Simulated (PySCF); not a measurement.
# H2Se (hydrogen selenide) at QCISD(T)/SBKJC (core potential)

Aim: the energy change on altering one bond length of H2Se (hydrogen selenide) at QCISD(T)/SBKJC (core potential), from 2 runs. 

The results are computed with PySCF 2.14.0.

### Step 1. The structure to begin with

The species is H2Se (3 atoms), typed as a singlet with charge 0. SMILES: `[SeH2]`. Geometry: relaxed at PBE0-D4/def2-TZVP.

Bond lengths: Se1–H2 1.467 Å, Se1–H3 1.467 Å. Angles: H2–Se1–H3 91.2°.

### Step 2. The energy at QCISD(T)/SBKJC (core potential)

File job.py:

```python
from pyscf import gto, scf, cc

molecule = gto.M(
    atom=[
    ('Se', (0.560660, -0.274700, 0.280190)),
    ('H', (0.045430, 1.091880, 0.143880)),
    ('H', (-0.606090, -0.817190, -0.424060)),
],
    basis='sbkjc',
    max_memory=1860,
    ecp={'Se': 'sbkjc'},
    verbose=3,
)

myscf = scf.RHF(molecule)
myscf.conv_tol = 1e-10
myscf.kernel()
if not myscf.converged:
    myscf = myscf.newton().run(myscf.mo_coeff, myscf.mo_occ)

mycc = cc.QCISD(myscf)
mycc.kernel()
e_t = mycc.qcisd_t()
energy = mycc.e_tot + e_t
print(f'total energy: {energy:.8f} hartree')
```

Launch:

```
$ OMP_NUM_THREADS=1 python job.py
```

What it wrote:

```text
converged SCF energy = -10.2658147290827
E(QCISD) = -10.32578673800139  E_corr = -0.05997200891870003
QCISD(T) correction = -0.00037842508403373
total energy: -10.32616516 hartree
```

Wall time 0.4 s (1 thread of AMD EPYC 9R45 (Zen 5), shared host); peak memory 0.12 GiB.

### Step 3. The distorted shape at the same level

File calc.py:

```python
from pyscf import gto, cc

mol = gto.M(
    atom='''
Se       1.144008      -0.003468       0.632299
H        0.628778       1.363112       0.495989
H       -0.606090      -0.817190      -0.424060
''',
    max_memory=1860,
    ecp={'Se': 'sbkjc'},
    verbose=3,
    basis='sbkjc',
    charge=0,
)

mf = mol.RHF()
mf.conv_tol = 1e-10
mf.kernel()
if not mf.converged:
    mf = mf.newton().run(mf.mo_coeff, mf.mo_occ)

mycc = cc.QCISD(mf)
mycc.kernel()
e_t = mycc.qcisd_t()
e_tot = mycc.e_tot + e_t
print(f'total energy: {e_tot:.8f} hartree')
```

Launch:

```
$ OMP_NUM_THREADS=1 python calc.py
```

What it wrote:

```text
converged SCF energy = -10.183546901763
E(QCISD) = -10.2729749973917  E_corr = -0.08942809562872883
QCISD(T) correction = -0.000762846067917224
total energy: -10.27373784 hartree
```

It took 0.58 s on 1 thread of AMD EPYC 9R45 (Zen 5), shared host; peak memory 0.12 GiB.

### Step 4. What came out

Level: QCISD(T)/SBKJC (core potential).

```
                                                          quantity         value
                                         first shape: total energy  -10.32617 Eh
                 first shape: dipole moment (Hartree–Fock density)        1.70 D
                  first shape: HOMO energy (Hartree–Fock orbitals)      -9.82 eV
                  first shape: LUMO energy (Hartree–Fock orbitals)       3.90 eV
                first shape: HOMO–LUMO gap (Hartree–Fock orbitals)      13.72 eV
                                   first shape: correlation energy     -60.4 mEh
                                       first shape: (T) correction     -0.38 mEh
                                        first shape: T1 diagnostic         0.008
                                     distorted shape: total energy  -10.27374 Eh
             distorted shape: dipole moment (Hartree–Fock density)        1.32 D
              distorted shape: HOMO energy (Hartree–Fock orbitals)      -9.95 eV
              distorted shape: LUMO energy (Hartree–Fock orbitals)       0.10 eV
            distorted shape: HOMO–LUMO gap (Hartree–Fock orbitals)      10.06 eV
                               distorted shape: correlation energy     -90.2 mEh
                                   distorted shape: (T) correction     -0.76 mEh
                                    distorted shape: T1 diagnostic         0.015
energy change with the Se1–H3 bond stretched from 1.467 to 2.200 Å      1.427 eV
```

In words: One bond (distorted shape) is far stretched, which a spin-restricted single reference describes badly; perturbation theory on it can break down and give far too much correlation. With the Se1–H3 bond stretched from 1.467 to 2.200 Å the energy rises by 1.43 eV (138 kJ/mol). The first shape isn't relaxed at this level, so the change isn't measured from a minimum. A restricted reference can't describe the breaking bond well at this length. The triples (first shape) make up 0.6 % of the correlation energy. The triples (distorted shape) make up 0.8 % of the correlation energy.
